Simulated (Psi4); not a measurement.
# GeH3 (SMILES [GeH3]): UMP3/def2-TZVPP

Aim: the energy change on altering one bond length of GeH3 at UMP3/def2-TZVPP, from 2 runs. 

The calculation is run with Psi4 1.11.

## (1) The molecule

GeH3: 4 atoms, total charge 0, spin state doublet. As SMILES, `[GeH3]`. The coordinates come from a PBE0-D4/def2-TZVP relaxation.

Bond lengths: Ge1–H2 1.539 Å, Ge1–H3 1.539 Å, Ge1–H4 1.539 Å. Angles: H2–Ge1–H3 111.1°, H2–Ge1–H4 111.1°, H3–Ge1–H4 111.1°.

## (2) A single-point energy at UMP3/def2-TZVPP

Contents of geh3.xyz:

```xyz
4
GeH3
Ge     0.214600    -0.125900    -0.249400
H      1.055000     0.109600     1.018300
H     -0.882800    -1.175900    -0.000100
H     -0.386800     1.192200    -0.768800
```

Contents of geh3.py:

```python
import psi4

psi4.set_memory(2200000000)
psi4.set_num_threads(1)
psi4.set_output_file('run.log', False)

with open('geh3.xyz') as f:
    atoms = ''.join(f.readlines()[2:])
mol = psi4.geometry('0 2\n' + atoms + 'symmetry c1')

options = {'basis': 'def2-TZVPP', 'reference': 'uhf', 'puream': True, 'e_convergence': 1e-09, 'd_convergence': 1e-08, 'scf_type': 'pk', 'num_frozen_docc': 9, 'maxiter': 100, 'mp_type': 'conv'}
psi4.set_options(options)

E, wfn = psi4.energy('mp3', return_wfn=True)
print(f'total energy {E:.8f} hartree = {E * 27.211386:.5f} eV')
```

Run with:

```
$ python geh3.py
```

run.log:

```text
[...]
  Running in c1 symmetry.
[...]
  Nuclear repulsion =   33.632092845179443
[...]
  Multiplicity = 2
[...]
  Nalpha       = 18
  Nbeta        = 17
[...]
    Number of basis functions: 90
[...]
   @UHF iter   1: -2075.78816300167546   -2.88344e+00   3.04600e-02 DIIS/ADIIS
[...]
   @UHF iter  13: -2077.06889122521534   -4.09273e-12   3.14267e-09 DIIS
[...]
   @S^2 Observed:                7.548424831E-01
[...]
    Orbital Energies [Eh]
    ---------------------
    Alpha Occupied:
       1A   -405.233936     2A    -52.141586     3A    -46.231310
       4A    -46.228081     5A    -46.228081     6A     -7.186670
       7A     -5.166565     8A     -5.158852     9A     -5.158852
      10A     -1.634819    11A     -1.634081    12A     -1.634080
      13A     -1.630014    14A     -1.630013    15A     -0.736486
      16A     -0.480170    17A     -0.480166    18A     -0.330116
    Alpha Virtual:
      19A      0.143900    20A      0.154952    21A      0.154953
      22A      0.252413    23A      0.286288    24A      0.286289
      25A      0.301886    26A      0.301886    27A      0.415656
[...]
  @UHF Final Energy: -2077.06889122521534
   => Energetics <=
    Nuclear Repulsion Energy =             33.6320928451794430
    One-Electron Energy =               -2963.9917556280688586
    Two-Electron Energy =                 853.2907715576739065
    Total Energy =                      -2077.0688912252153386
  UHF NO Occupations:
  HONO-2 :   16  A 1.9997328
  HONO-1 :   17  A 1.9981769
  HONO-0 :   18  A 1.0000000
  LUNO+0 :   19  A 0.0018231
  LUNO+1 :   20  A 0.0002672
[...]
 Multipole Moments:
 ------------------------------------------------------------------------------------
     Multipole            Electronic (a.u.)      Nuclear  (a.u.)        Total (a.u.)
 ------------------------------------------------------------------------------------
 L = 1.  Multiply by 2.5417464519 to convert [e a0] to [Debye]
 Dipole X            :          0.8964711           -0.8784999            0.0179711
 Dipole Y            :         -0.5259131            0.5153921           -0.0105210
 Dipole Z            :         -1.0418205            1.0209594           -0.0208611
 Magnitude           :                                                    0.0294761
[...]
	SCS-MP2 Total Energy (a.u.)        : -2077.31216148623162
	SOS-MP2 Total Energy (a.u.)        : -2077.30865595483692
[...]
	SOS-PI-MP2 Total Energy (a.u.)     : -2077.32709939557708
[...]
	MP2 Total Energy (a.u.)            : -2077.31917254902146
[...]
	SCS-MP3 Total Energy (a.u.)        : -2077.31374635437351
[...]
	MP3 Total Energy (a.u.)            : -2077.32551202158902
[...]
```

On the terminal:

```text
total energy -2077.32551202 hartree = -56526.90636 eV
```

It took 9.9 s on 1 thread of Intel Xeon 6975P-C (Granite Rapids), shared host; peak memory 0.67 GiB.

## (3) The distorted shape

Contents of geh3.xyz:

```xyz
4
GeH3
Ge     0.304821    -0.323639    -0.171480
H      1.145221    -0.088139     1.096220
H     -0.792579    -1.373639     0.077820
H     -0.386800     1.192200    -0.768800
```

Contents of run.py:

```python
import numpy as np
from ase.calculators.psi4 import Psi4
from ase.io import read

atoms = read('geh3.xyz')
calc = Psi4(atoms=atoms, method='mp3', basis='def2-TZVPP', memory='2200MB', num_threads=1, charge=0, multiplicity=2, label='calc', reference='uhf')
calc.psi4.set_options({'puream': True, 'e_convergence': 1e-09, 'd_convergence': 1e-08, 'scf_type': 'pk', 'num_frozen_docc': 9, 'maxiter': 100, 'mp_type': 'conv'})
atoms.calc = calc

print(f'energy: {atoms.get_potential_energy():.6f} eV')
```

Run with:

```
$ python run.py
```

calc.dat:

```text
[...]
  Running in c1 symmetry.
[...]
  Nuclear repulsion =   32.167327844670794
[...]
  Multiplicity = 2
[...]
  Nalpha       = 18
  Nbeta        = 17
[...]
    Number of basis functions: 90
[...]
   @UHF iter   1: -2075.73730389402863   -2.96677e+00   3.05445e-02 DIIS/ADIIS
[...]
   @UHF iter  15: -2077.05573007763769   -4.54747e-12   4.72044e-09 DIIS
[...]
   @S^2 Observed:                7.545060856E-01
[...]
    Orbital Energies [Eh]
    ---------------------
    Alpha Occupied:
       1A   -405.245401     2A    -52.151850     3A    -46.241493
       4A    -46.238644     5A    -46.238254     6A     -7.196145
       7A     -5.175824     8A     -5.168100     9A     -5.168082
      10A     -1.644283    11A     -1.643253    12A     -1.642951
      13A     -1.639865    14A     -1.638969    15A     -0.725890
      16A     -0.486050    17A     -0.453832    18A     -0.333351
    Alpha Virtual:
      19A      0.117197    20A      0.148899    21A      0.153486
      22A      0.253242    23A      0.285387    24A      0.285662
      25A      0.299099    26A      0.304523    27A      0.412555
[...]
  @UHF Final Energy: -2077.05573007763769
   => Energetics <=
    Nuclear Repulsion Energy =             32.1673278446707940
    One-Electron Energy =               -2960.8292500895258854
    Two-Electron Energy =                 851.6061921672175004
    Total Energy =                      -2077.0557300776376906
  UHF NO Occupations:
  HONO-2 :   16  A 1.9997852
  HONO-1 :   17  A 1.9982363
  HONO-0 :   18  A 1.0000000
  LUNO+0 :   19  A 0.0017637
  LUNO+1 :   20  A 0.0002148
[...]
 Multipole Moments:
 ------------------------------------------------------------------------------------
     Multipole            Electronic (a.u.)      Nuclear  (a.u.)        Total (a.u.)
 ------------------------------------------------------------------------------------
 L = 1.  Multiply by 2.5417464519 to convert [e a0] to [Debye]
 Dipole X            :          1.0520449           -0.9708335            0.0812114
 Dipole Y            :         -0.8821427            0.7177612           -0.1643815
 Dipole Z            :         -0.8882006            0.9412148            0.0530142
 Magnitude           :                                                    0.1908588
[...]
	SCS-MP2 Total Energy (a.u.)        : -2077.29847090146041
	SOS-MP2 Total Energy (a.u.)        : -2077.29531185078349
[...]
	SOS-PI-MP2 Total Energy (a.u.)     : -2077.31374121794852
[...]
	MP2 Total Energy (a.u.)            : -2077.30478900281423
[...]
	SCS-MP3 Total Energy (a.u.)        : -2077.30029980038034
[...]
	MP3 Total Energy (a.u.)            : -2077.31210459849490
[...]
```

Standard output:

```text
energy: -56526.541571 eV
```

It took 9.9 s on 1 thread of Intel Xeon 6975P-C (Granite Rapids), shared host; peak memory 0.69 GiB.

## (4) What came out

Level: UMP3/def2-TZVPP, 9 core orbitals frozen.

| quantity | value |
| --- | --- |
| first shape: total energy | -2077.32551 Eh |
| first shape: HOMO energy (Hartree–Fock orbitals) (highest over α and β) | -8.98 eV |
| first shape: LUMO energy (Hartree–Fock orbitals) (lowest over α and β) | 1.09 eV |
| first shape: correlation energy (9 core orbitals frozen) | -256.6 mEh |
| first shape: ⟨S²⟩ of the reference determinant | 0.755 |
| distorted shape: total energy | -2077.31210 Eh |
| distorted shape: HOMO energy (Hartree–Fock orbitals) (highest over α and β) | -9.07 eV |
| distorted shape: LUMO energy (Hartree–Fock orbitals) (lowest over α and β) | 0.93 eV |
| distorted shape: correlation energy (9 core orbitals frozen) | -256.4 mEh |
| distorted shape: ⟨S²⟩ of the reference determinant | 0.755 |
| energy change with the Ge1–H4 bond stretched from 1.539 to 1.770 Å | 0.365 eV |

**Reading.** With the Ge1–H4 bond stretched from 1.539 to 1.770 Å the energy rises by 0.36 eV (8.4 kcal/mol). The first shape isn't relaxed at this level, so the change isn't measured from a minimum.
